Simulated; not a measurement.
# Al3GaN4 (superlattice of 4 GaN and 12 AlN bilayers): relaxing cell and atoms and single point

The task, for Al3GaN4 (superlattice of 4 GaN and 12 AlN bilayers): 3 runs in a chain (relaxing cell and atoms and single point).

Computed with an electronic-structure code (DFT PBE, scalar-relativistic, plane waves, PAW, and further levels as typed in the inputs, unless a step's input says otherwise).

### 1 The starting structure

Symmetry: P3m1, No. 156, trigonal system. Conventional cell: a = 3.130 Å, b = 3.130 Å, c = 40.240 Å, α = 90.00°, β = 90.00°, γ = 120.00°. Around Al (site symmetry 3m) lie 4 N at 1.90 to 1.92 Å. Around Al (site symmetry 3m) lie 4 N at 1.90 Å. Only part of the 32 independent sites is listed.

As a file:

```cif
data_structure
_symmetry_space_group_name_H-M 'P 1'
_symmetry_Int_Tables_number 1
_cell_length_a 3.1298
_cell_length_b 3.1298
_cell_length_c 40.2400
_cell_angle_alpha 90.000
_cell_angle_beta 90.000
_cell_angle_gamma 120.000
_cell_volume 341.37
loop_
_atom_site_label
_atom_site_type_symbol
_atom_site_fract_x
_atom_site_fract_y
_atom_site_fract_z
_atom_site_occupancy
Al1 Al 0.33333 0.66667 0.25746 1
Al2 Al 0.66667 0.33333 0.31933 1
Al3 Al 0.33333 0.66667 0.38121 1
Al4 Al 0.66667 0.33333 0.44309 1
Al5 Al 0.33333 0.66667 0.50497 1
Al6 Al 0.66667 0.33333 0.56685 1
Al7 Al 0.33333 0.66667 0.62873 1
Al8 Al 0.66667 0.33333 0.69061 1
Al9 Al 0.33333 0.66667 0.75249 1
Al10 Al 0.66667 0.33333 0.81436 1
Al11 Al 0.33333 0.66667 0.87624 1
Al12 Al 0.66667 0.33333 0.93812 1
Ga1 Ga 0.33333 0.66667 0.00000 1
Ga2 Ga 0.66667 0.33333 0.06436 1
Ga3 Ga 0.33333 0.66667 0.12873 1
Ga4 Ga 0.66667 0.33333 0.19309 1
N1 N 0.33333 0.66667 0.04846 1
N2 N 0.66667 0.33333 0.11282 1
N3 N 0.33333 0.66667 0.17719 1
N4 N 0.66667 0.33333 0.24155 1
N5 N 0.33333 0.66667 0.30467 1
N6 N 0.66667 0.33333 0.36655 1
N7 N 0.33333 0.66667 0.42843 1
N8 N 0.66667 0.33333 0.49031 1
N9 N 0.33333 0.66667 0.55219 1
N10 N 0.66667 0.33333 0.61407 1
N11 N 0.33333 0.66667 0.67594 1
N12 N 0.66667 0.33333 0.73782 1
N13 N 0.33333 0.66667 0.79970 1
N14 N 0.66667 0.33333 0.86158 1
N15 N 0.33333 0.66667 0.92346 1
N16 N 0.66667 0.33333 0.98534 1
```

### 2 Relaxing cell and atoms: Al3GaN4 (superlattice of 4 GaN and 12 AlN bilayers), no spin

Contents of input.yaml:

```yaml
crystal:
  lattice:
    - [3.1298, 0.0, 0.0]
    - [-1.5649, 2.7104863088, 0.0]
    - [0.0, 0.0, 40.24]
  atoms:
    - { symbol: Al, position: [0.3333333333, 0.6666666667, 0.25745527] }
    - { symbol: Al, position: [0.6666666667, 0.3333333333, 0.319334] }
    - { symbol: Al, position: [0.3333333333, 0.6666666667, 0.38121272] }
    - { symbol: Al, position: [0.6666666667, 0.3333333333, 0.44309145] }
    - { symbol: Al, position: [0.3333333333, 0.6666666667, 0.50497018] }
    - { symbol: Al, position: [0.6666666667, 0.3333333333, 0.56684891] }
    - { symbol: Al, position: [0.3333333333, 0.6666666667, 0.62872763] }
    - { symbol: Al, position: [0.6666666667, 0.3333333333, 0.69060636] }
    - { symbol: Al, position: [0.3333333333, 0.6666666667, 0.75248509] }
    - { symbol: Al, position: [0.6666666667, 0.3333333333, 0.81436382] }
    - { symbol: Al, position: [0.3333333333, 0.6666666667, 0.87624254] }
    - { symbol: Al, position: [0.6666666667, 0.3333333333, 0.93812127] }
    - { symbol: Ga, position: [0.3333333333, 0.6666666667, 0.0] }
    - { symbol: Ga, position: [0.6666666667, 0.3333333333, 0.06436382] }
    - { symbol: Ga, position: [0.3333333333, 0.6666666667, 0.12872763] }
    - { symbol: Ga, position: [0.6666666667, 0.3333333333, 0.19309145] }
    - { symbol: "N", position: [0.3333333333, 0.6666666667, 0.04845924] }
    - { symbol: "N", position: [0.6666666667, 0.3333333333, 0.11282306] }
    - { symbol: "N", position: [0.3333333333, 0.6666666667, 0.17718688] }
    - { symbol: "N", position: [0.6666666667, 0.3333333333, 0.2415507] }
    - { symbol: "N", position: [0.3333333333, 0.6666666667, 0.30467197] }
    - { symbol: "N", position: [0.6666666667, 0.3333333333, 0.3665507] }
    - { symbol: "N", position: [0.3333333333, 0.6666666667, 0.42842942] }
    - { symbol: "N", position: [0.6666666667, 0.3333333333, 0.49030815] }
    - { symbol: "N", position: [0.3333333333, 0.6666666667, 0.55218688] }
    - { symbol: "N", position: [0.6666666667, 0.3333333333, 0.61406561] }
    - { symbol: "N", position: [0.3333333333, 0.6666666667, 0.67594433] }
    - { symbol: "N", position: [0.6666666667, 0.3333333333, 0.73782306] }
    - { symbol: "N", position: [0.3333333333, 0.6666666667, 0.79970179] }
    - { symbol: "N", position: [0.6666666667, 0.3333333333, 0.86158052] }
    - { symbol: "N", position: [0.3333333333, 0.6666666667, 0.92345924] }
    - { symbol: "N", position: [0.6666666667, 0.3333333333, 0.98533797] }
scf:
  occupations: { method: fixed }
  n_extra_bands: 4
output:
  forces: true
  stress: true
  eigenvalues: true
hamiltonian:
  xc: pbe
  pseudopotentials: { kind: paw, paw: { folder: soft_1 } }
kpoints:
  mp_grid: { grid: [8, 8, 1] }
relax:
  f_tol: 0.005
  max_steps: 60
  cell: { stress_tol: 0.03, fix: [a, b, gamma] }
```

Run with:

```
dft run input.yaml --threads 16 --pin off --max-ram 49152MiB --backend cpu --events-out ev --progress --plain --runs-dir out
```

The log of the run:

```text
Warning: RAYON_NUM_THREADS=16 ignored (pool sized by the plan → 16); use --threads N
scf.n_extra_bands = 4 over 84 filled bands (N_el = 168.0): the run solves 88 bands
Engine: dft, x86_64-unknown-linux-gnu
Pseudopotentials: kind: paw
Pseudopotential: Al, paw, valence charge 3, recommended cutoff 420 eV (normal), <dir>
Pseudopotential: Ga, paw, valence charge 13, recommended cutoff 420 eV (normal), <dir>
Pseudopotential: N, paw, valence charge 5, recommended cutoff 420 eV (normal), <dir>
Functional definition: PBE
  parameter kappa = 0.804
  parameter beta = 0.06672455060314922
  exchange = pbe_x(kappa = kappa, mu = beta*pi^2/3)
  correlation = pbe_c(beta = beta)
Crystal: 32 atoms, lattice volume = 341.367 Å³
Basis set: ecut = 420 eV, 6627 PW (Γ), exchange–correlation on 48×48×540 points (8 copies of the dense FFT grid, shifted against one another)
Bands: 88, of which v1, the nominal top of the filled ones, is band 84 counted from 1 (83 counted from 0)
Symmetry: 6 space group operations
Space group: P3m1 (ITA 156), of the structure as read, at distance tolerance 7.0e-5 Å
k-points: 10 of 64 (time reversal used)
Non-local potential: Al, projectors of the file, l = 0: 2, l = 1: 2, l = 2: 1
Non-local potential: Ga, projectors of the file, l = 0: 2, l = 1: 2, l = 2: 3, l = 3: 1
Non-local potential: N, projectors of the file, l = 0: 2, l = 1: 2, l = 2: 1
PAW form: soft (Blöchl's): semilocal exchange-correlation on the pseudo side does not see the compensation charge
PAW one-centre angular grid: Al, 110 points (default); XC on 64 Gauss nodes
PAW one-centre angular grid: Ga, 590 points (default); XC on 64 Gauss nodes
PAW one-centre angular grid: N, 110 points (default); XC on 64 Gauss nodes
Initial density: superposition of atomic densities (chi_scale 0.1, normalization cell, long waves of neutral atoms (reshape's long-wave potential 18.13 eV rms, cloud 1.93 Å wide))
Initial wavefunctions: pseudopotential atomic-orbital guess
Functional: x = pbe(κ = 0.804, μ = 0.2195149727645171), c = pbe(β = 0.06672455060314922)
SCF iter   1: F=—  HF=-27782.138264 eV  |F-HF|=—  |Δ(HF+E_count)|=         —  Δρ=1.34e-1  dr2=6.63e1  ethr=3.10e-3  ⟨swp⟩=5.0  Hψ=3344  notcnv=0  defer=5
preconditioner: auto → Resta (q_TF=auto, 2.424 Å⁻¹)  ε∞=4.7  [insulator: Δε(μ)=3.370 eV  Ē_g=13.521 eV  n_scr=84 (ndim 8)  ℏωp=26.0 eV  f_vac=0.000  ε∞_Penn≈4.7]
SCF iter   2: F=—  HF=-27763.555691 eV  |F-HF|=—  |Δ(HF+E_count)|=    1.86e1  Δρ=4.76e-2  dr2=4.94e0  ethr=3.10e-3  ⟨swp⟩=3.7  Hψ=2231  notcnv=0  defer=8
SCF iter   3: F=—  HF=-27762.539452 eV  |F-HF|=—  |Δ(HF+E_count)|=    1.02e0  Δρ=2.28e-2  dr2=1.17e0  ethr=2.94e-3  ⟨swp⟩=1.5  Hψ=986  notcnv=0  defer=6
SCF iter   4: F=—  HF=-27762.418107 eV  |F-HF|=—  |Δ(HF+E_count)|=   1.21e-1  Δρ=3.01e-3  dr2=2.12e-2  ethr=6.98e-4  ⟨swp⟩=3.0  Hψ=1854  notcnv=0  defer=20
SCF iter   5: F=—  HF=-27762.435834 eV  |F-HF|=—  |Δ(HF+E_count)|=   1.77e-2  Δρ=1.18e-3  dr2=4.43e-3  ethr=1.26e-5  ⟨swp⟩=3.7  Hψ=1769  notcnv=0  defer=20
SCF iter   6: F=—  HF=-27762.435188 eV  |F-HF|=—  |Δ(HF+E_count)|=   6.46e-4  Δρ=3.43e-4  dr2=3.68e-4  ethr=2.64e-6  ⟨swp⟩=2.7  Hψ=1750  notcnv=0  defer=20
SCF iter   7: F=—  HF=-27762.435325 eV  |F-HF|=—  |Δ(HF+E_count)|=   1.36e-4  Δρ=1.10e-4  dr2=4.03e-5  ethr=2.19e-7  ⟨swp⟩=2.0  Hψ=1725  notcnv=0  defer=19
SCF iter   8: F=—  HF=-27762.435400 eV  |F-HF|=—  |Δ(HF+E_count)|=   7.56e-5  Δρ=7.23e-5  dr2=1.59e-5  ethr=2.40e-8  ⟨swp⟩=2.0  Hψ=1720  notcnv=0  defer=16
SCF iter   9: F=—  HF=-27762.435396 eV  |F-HF|=—  |Δ(HF+E_count)|=   4.65e-6  Δρ=1.23e-5  dr2=3.18e-7  ethr=9.44e-9  ⟨swp⟩=2.0  Hψ=1720  notcnv=0  defer=16
SCF iter  10: F=-27762.435396 eV  HF=-27762.435396 eV  |F-HF|=5.78e-8  |Δ(HF+E_count)|=   3.50e-7  Δρ=5.89e-6  dr2=8.93e-8  ethr=5.95e-11  ⟨swp⟩=10.2  Hψ=4505  notcnv=0
SCF 1 converged in 10 iterations: F = -27762.435396 eV  dr2 = 8.93e-8
relax step   1: F+E_penalty+E_count = -27762.43539600 eV  Δ(F+E_penalty+E_count) = +0.000e0 eV  max|allowed force component| = 1.083e0 eV/Å  Δτ_max = 0.0000 Å  P = +4.657 GPa  Ω = 341.367 Å³  fix = [a, b, gamma]  reactions: a +4.498, b +4.498 GPa  (10 SCF iters, dr2 threshold 1.00e-7 eV, accepted)
[... from here on, the SCF cycles and remarks between the steps are left out ...]
relax step   2: F+E_penalty+E_count = -27762.57325958 eV  Δ(F+E_penalty+E_count) = -1.379e-1 eV  max|allowed force component| = 3.553e-1 eV/Å  Δτ_max = 0.0786 Å  P = +2.842 GPa  Ω = 344.340 Å³  energy of the carried Pulay correction = -5.068e-3 eV  fix = [a, b, gamma]  reactions: a +3.454, b +3.454 GPa  (7 SCF iters, dr2 threshold 3.20e-6 eV, accepted)
relax step   3: F+E_penalty+E_count = -27762.58301212 eV  Δ(F+E_penalty+E_count) = -9.753e-3 eV  max|allowed force component| = 3.787e-2 eV/Å  Δτ_max = 0.0250 Å  P = +2.082 GPa  Ω = 345.664 Å³  energy of the carried Pulay correction = -7.312e-3 eV  fix = [a, b, gamma]  reactions: a +3.068, b +3.068 GPa  (6 SCF iters, dr2 threshold 3.20e-6 eV, accepted)
relax step   4: F+E_penalty+E_count = -27762.58314303 eV  Δ(F+E_penalty+E_count) = -1.309e-4 eV  max|allowed force component| = 9.300e-3 eV/Å  Δτ_max = 0.0016 Å  P = +2.075 GPa  Ω = 345.680 Å³  energy of the carried Pulay correction = -7.339e-3 eV  fix = [a, b, gamma]  reactions: a +3.092, b +3.092 GPa  (5 SCF iters, dr2 threshold 8.96e-8 eV, accepted)
relax step   5: F+E_penalty+E_count = -27762.58320029 eV  Δ(F+E_penalty+E_count) = -5.726e-5 eV  max|allowed force component| = 5.020e-3 eV/Å  Δτ_max = 0.0008 Å  P = +2.082 GPa  Ω = 345.667 Å³  energy of the carried Pulay correction = -7.316e-3 eV  fix = [a, b, gamma]  reactions: a +3.124, b +3.124 GPa  (6 SCF iters, dr2 threshold 5.41e-9 eV, accepted)
relax step   6: F+E_penalty+E_count = -27762.58319049 eV  Δ(F+E_penalty+E_count) = +9.805e-6 eV  max|allowed force component| = 1.488e-3 eV/Å  Δτ_max = 0.0003 Å  P = +2.079 GPa  Ω = 345.675 Å³  energy of the carried Pulay correction = -7.330e-3 eV  fix = [a, b, gamma]  reactions: a +3.119, b +3.119 GPa  (6 SCF iters, dr2 threshold 1.57e-9 eV, accepted)
relax step   7: F+E_penalty+E_count = -27762.59166618 eV  Δ(F+E_penalty+E_count) = -8.476e-3 eV  max|allowed force component| = 1.556e-3 eV/Å  Δτ_max = 0.0000 Å  P = +2.123 GPa  Ω = 345.675 Å³  fix = [a, b, gamma]  reactions: a +3.144, b +3.144 GPa  stress off target by 8.07e-2 GPa on what of the cell is left free  SCF on the basis re-selected at this cell (its energy is not comparable with the rows above)  (6 SCF iters)
relax step   8: F+E_penalty+E_count = -27762.59154132 eV  Δ(F+E_penalty+E_count) = +1.249e-4 eV  max|allowed force component| = 4.646e-3 eV/Å  Δτ_max = 0.0006 Å  P = +2.076 GPa  Ω = 345.760 Å³  energy of the carried Pulay correction = -1.428e-4 eV  fix = [a, b, gamma]  reactions: a +3.120, b +3.120 GPa  (5 SCF iters, dr2 threshold 1.63e-8 eV, accepted)
relax step   9: F+E_penalty+E_count = -27762.59165902 eV  Δ(F+E_penalty+E_count) = -1.177e-4 eV  max|allowed force component| = 4.649e-3 eV/Å  Δτ_max = 0.0000 Å  P = +2.076 GPa  Ω = 345.760 Å³  fix = [a, b, gamma]  reactions: a +3.120, b +3.120 GPa  stress off target by 1.06e-2 GPa on what of the cell is left free  SCF on the basis re-selected at this cell (its energy is not comparable with the rows above)  (6 SCF iters)
basis re-selected at this cell: Δ(F+E_penalty+E_count) = -1.177e-4 eV, ΔP = +0.000 GPa vs the last step (what re-selecting the basis moved, of the pressure what is left beyond the Pulay correction that the steps carried, after the strain that the cell walked since its last selection, with what the two solves' SCF thresholds leave and, on support functions, any second-order correction that the steps lacked; it is no measure of the basis error at this ecutwfc). This SCF's stress stands 1.06e-2 GPa from its target on what of the cell is left free (relax.cell.stress_tol is 3.00e-2 GPa) and its largest allowed force component is 4.65e-3 eV/Å (relax.f_tol is 5.00e-3 eV/Å): within both
SCF converged after 6 iterations
Free energy (F): -27762.591659 eV
Harris-Foulkes:  -27762.591659 eV  (|F-HF|=3.35e-10)
Internal energy: -27762.591659 eV  (E = F + TS)
E sigma→0 (E₀):  -27762.591659 eV
Fermi energy:    8.278418 eV
--- Per-component energies (eV) ---
  E_band       = 92.670253
  E_kinetic    = 2836.804284
  E_local      = -67090.411246  (includes V_loc(G=0)·N_el)
  E_nonlocal   = 314.411427
  E_hartree    = 33934.956738
  E_xc         = -1676.242437
  E_vxc        = -1805.543541  (∫ρ·V_xc dr)
  E_paw        = -15671.705891  (= ΣΔE_a)
  E_vpaw       = -2032.517397  (= ΣTr[D̂ρ^β])
  E_aug_tail   = 0.013193  (compensation charges beyond the density's cutoff)
  E_ewald      = 19589.582272
  E_smearing   = -0.000000  (= −TS)
  E_closure    = -0.000000  (closes the sum)
  Σ components = -27762.591659   (vs F -27762.591659, Δ=0.00e0)
--- Forces (eV/Å), atoms counted from 1 ---
  atom   1  Al     0.00000000    -0.00000000    -0.00288350
  atom   2  Al     0.00000000     0.00000000     0.00034913
  atom   3  Al     0.00000000    -0.00000000     0.00070418
  atom   4  Al     0.00000000     0.00000000     0.00068891
  atom   5  Al     0.00000000    -0.00000000     0.00070101
  atom   6  Al     0.00000000     0.00000000     0.00072980
  atom   7  Al     0.00000000    -0.00000000     0.00070655
  atom   8  Al     0.00000000     0.00000000     0.00068137
  atom   9  Al     0.00000000    -0.00000000     0.00068740
  atom  10  Al     0.00000000     0.00000000     0.00059678
  atom  11  Al     0.00000000    -0.00000000     0.00045731
  atom  12  Al     0.00000000     0.00000000    -0.00010573
  atom  13  Ga     0.00000000     0.00000000     0.00031042
  atom  14  Ga     0.00000000    -0.00000000    -0.00005862
  atom  15  Ga     0.00000000     0.00000000    -0.00027380
  atom  16  Ga     0.00000000    -0.00000000    -0.00105436
  atom  17  N      0.00000000    -0.00000000     0.00025834
  atom  18  N      0.00000000     0.00000000     0.00035687
  atom  19  N      0.00000000     0.00000000     0.00055403
  atom  20  N     -0.00000000     0.00000000     0.00464876
  atom  21  N      0.00000000    -0.00000000    -0.00027210
  atom  22  N     -0.00000000     0.00000000    -0.00047650
  atom  23  N      0.00000000     0.00000000    -0.00066651
  atom  24  N     -0.00000000     0.00000000    -0.00069800
  atom  25  N      0.00000000     0.00000000    -0.00068188
  atom  26  N      0.00000000     0.00000000    -0.00071461
  atom  27  N      0.00000000     0.00000000    -0.00068891
  atom  28  N     -0.00000000     0.00000000    -0.00066129
  atom  29  N      0.00000000     0.00000000    -0.00063685
  atom  30  N     -0.00000000     0.00000000    -0.00041499
  atom  31  N      0.00000000    -0.00000000    -0.00009812
  atom  32  N     -0.00000000     0.00000000    -0.00204335
  max |Σ_I F_I| component: 1.71e-6 eV/Å
--- Stress (GPa, compression-positive) ---
        3.119618       0.000000       0.000000
        0.000000       3.119618       0.000000
        0.000000       0.000000      -0.010572
  P = ⅓ Tr σ = 2.0762 GPa (20.762 kbar)
--- Band table (eV; the first three rows and the last of 10) ---
  k-point 0: bands = ["-7.9461", "-7.6799", "-7.5637", "-7.4453", "-7.3279", "-7.2332", "-7.1582", "-7.0160", "-6.9182", "-6.7378", "-6.5195", "-6.2842", "-6.0464", "-5.8211", "-5.6103", "-5.5493", "-5.5493", "-5.3752", "-5.3729", "-5.3729", "-5.3358", "-5.2710", "-5.2710", "-5.2014", "-5.2014", "-5.0848", "-5.0848", "-5.0306", "-5.0306", "-5.0280", "-4.9129", "-4.9129", "-4.7511", "-4.7511", "-4.6051", "-4.0641", "1.1146", "1.6651", "1.8502", "2.2726", "2.3776", "3.1223", "3.2470", "4.1779", "4.2153", "5.2173", "5.3515", "6.3321", "6.3435", "6.4816", "6.4816", "6.6177", "6.6177", "6.7256", "6.7256", "6.8175", "6.8175", "6.8980", "6.8980", "6.9706", "6.9706", "7.0394", "7.0394", "7.1076", "7.1106", "7.1106", "7.1887", "7.1887", "7.2784", "7.2784", "7.3159", "7.3786", "7.3786", "7.3975", "7.3975", "7.5216", "7.5216", "7.6970", "7.6970", "7.7386", "7.9742", "7.9742", "8.2784", "8.2784", "10.5701", "11.5018", "11.6956", "12.1666"]
[... 3 lines left out ...]
--- Relaxed structure (7 steps of the walk, 7 accepted, 2 SCFs on fresh bases) ---
  F+E_penalty+E_count = -27762.59165902 eV   max|allowed force component| = 4.649e-3 eV/Å   (the final SCF, on the basis selected at the relaxed cell)
  cell:  # Å, volume = 345.7605 Å³
    - [3.129800000020475, 3.199309720307257e-97, 1.4906485201013904e-18]
    - [-1.5649000000102375, 2.710486308782268, -7.453242600506948e-19]
    - [1.9165344893759198e-17, 5.9141172028320755e-33, 40.75787824073177]
  atoms:
    - { symbol: Al, position: [0.3333333333333333, 0.6666666666666666, 0.2586538302491812] }
    - { symbol: Al, position: [0.6666666666666666, 0.3333333333333333, 0.32030233788908313] }
    - { symbol: Al, position: [0.3333333333333333, 0.6666666666666666, 0.3819151235292609] }
    - { symbol: Al, position: [0.6666666666666666, 0.3333333333333333, 0.4435291843413292] }
    - { symbol: Al, position: [0.3333333333333333, 0.6666666666666666, 0.5051431679659492] }
    - { symbol: Al, position: [0.6666666666666666, 0.3333333333333333, 0.5667572017314397] }
    - { symbol: Al, position: [0.3333333333333333, 0.6666666666666666, 0.6283713101115777] }
    - { symbol: Al, position: [0.6666666666666666, 0.3333333333333333, 0.6899854572716233] }
    - { symbol: Al, position: [0.3333333333333333, 0.6666666666666666, 0.7515995955952193] }
    - { symbol: Al, position: [0.6666666666666666, 0.3333333333333333, 0.8132137129467435] }
    - { symbol: Al, position: [0.3333333333333333, 0.6666666666666666, 0.8748303033841904] }
    - { symbol: Al, position: [0.6666666666666666, 0.3333333333333333, 0.9363927984611936] }
    - { symbol: Ga, position: [0.3333333333333333, 0.6666666666666666, 4.776362112373965e-5] }
    - { symbol: Ga, position: [0.6666666666666666, 0.3333333333333333, 0.06512317766906392] }
    - { symbol: Ga, position: [0.3333333333333333, 0.6666666666666666, 0.1302268736916403] }
    - { symbol: Ga, position: [0.6666666666666666, 0.3333333333333333, 0.19540630615277876] }
    - { symbol: N, position: [0.3333333333333333, 0.6666666666666666, 0.0485776246511698] }
    - { symbol: N, position: [0.6666666666666666, 0.3333333333333333, 0.11367874248832666] }
    - { symbol: N, position: [0.3333333333333333, 0.6666666666666666, 0.17878129849000812] }
    - { symbol: N, position: [0.6666666666666666, 0.3333333333333333, 0.24414419637748755] }
    - { symbol: N, position: [0.3333333333333333, 0.6666666666666666, 0.3055461349961719] }
    - { symbol: N, position: [0.6666666666666666, 0.3333333333333333, 0.3671629590705285] }
    - { symbol: N, position: [0.3333333333333333, 0.6666666666666666, 0.4287756282162785] }
    - { symbol: N, position: [0.6666666666666666, 0.3333333333333333, 0.49038946230625335] }
    - { symbol: N, position: [0.3333333333333333, 0.6666666666666666, 0.5520034336049097] }
    - { symbol: N, position: [0.6666666666666666, 0.3333333333333333, 0.6136175363108438] }
    - { symbol: N, position: [0.3333333333333333, 0.6666666666666666, 0.6752316297743449] }
    - { symbol: N, position: [0.6666666666666666, 0.3333333333333333, 0.7368457238612539] }
    - { symbol: N, position: [0.3333333333333333, 0.6666666666666666, 0.7984597950088526] }
    - { symbol: N, position: [0.6666666666666666, 0.3333333333333333, 0.8600731788352336] }
    - { symbol: N, position: [0.3333333333333333, 0.6666666666666666, 0.9216919614670883] }
    - { symbol: N, position: [0.6666666666666666, 0.3333333333333333, 0.9832442099298508] }
```

Run time: 45 s. Hardware: 16 threads of Intel Xeon at 2.70GHz, shared host; peak memory 1.8 GiB.

Relaxation path:

```
step  E - E(step 1) (eV/cell)  largest force component (eV/Å)  pressure (GPa)  volume (Å³)
   1                   0.0000                          1.0828            4.66       341.37
   2                  -0.1379                          0.3553            2.84       344.34
   3                  -0.1476                          0.0379            2.08       345.66
   4                  -0.1477                          0.0093            2.07       345.68
   5                  -0.1478                          0.0050            2.08       345.67
   6                  -0.1478                          0.0015            2.08       345.68
   7                  -0.1563                          0.0016            2.12       345.68
   8                  -0.1561                          0.0046            2.08       345.76
   9                  -0.1563                          0.0046            2.08       345.76
```

Step 1 is the start. Steps 7, 9 each repeat the geometry before them on a plane-wave basis chosen anew, so the energy can jump there without any move.

|  | before | after | change |
| --- | --- | --- | --- |
| a (Å) | 3.130 | 3.130 | 0.0 % |
| b (Å) | 3.130 | 3.130 | 0.0 % |
| c (Å) | 40.240 | 40.758 | +1.3 % |
| volume (Å³/atom) | 10.67 | 10.81 | +1.3 % |
| shortest distance (Å) | 1.900 | 1.901 | +0.1 % |
| space group (0.01 Å) | P3m1 | P3m1 | same |

The run keeps the 6 symmetry operations of the start, so it could not have lowered the symmetry.

(Continued in part 2 of 2.)
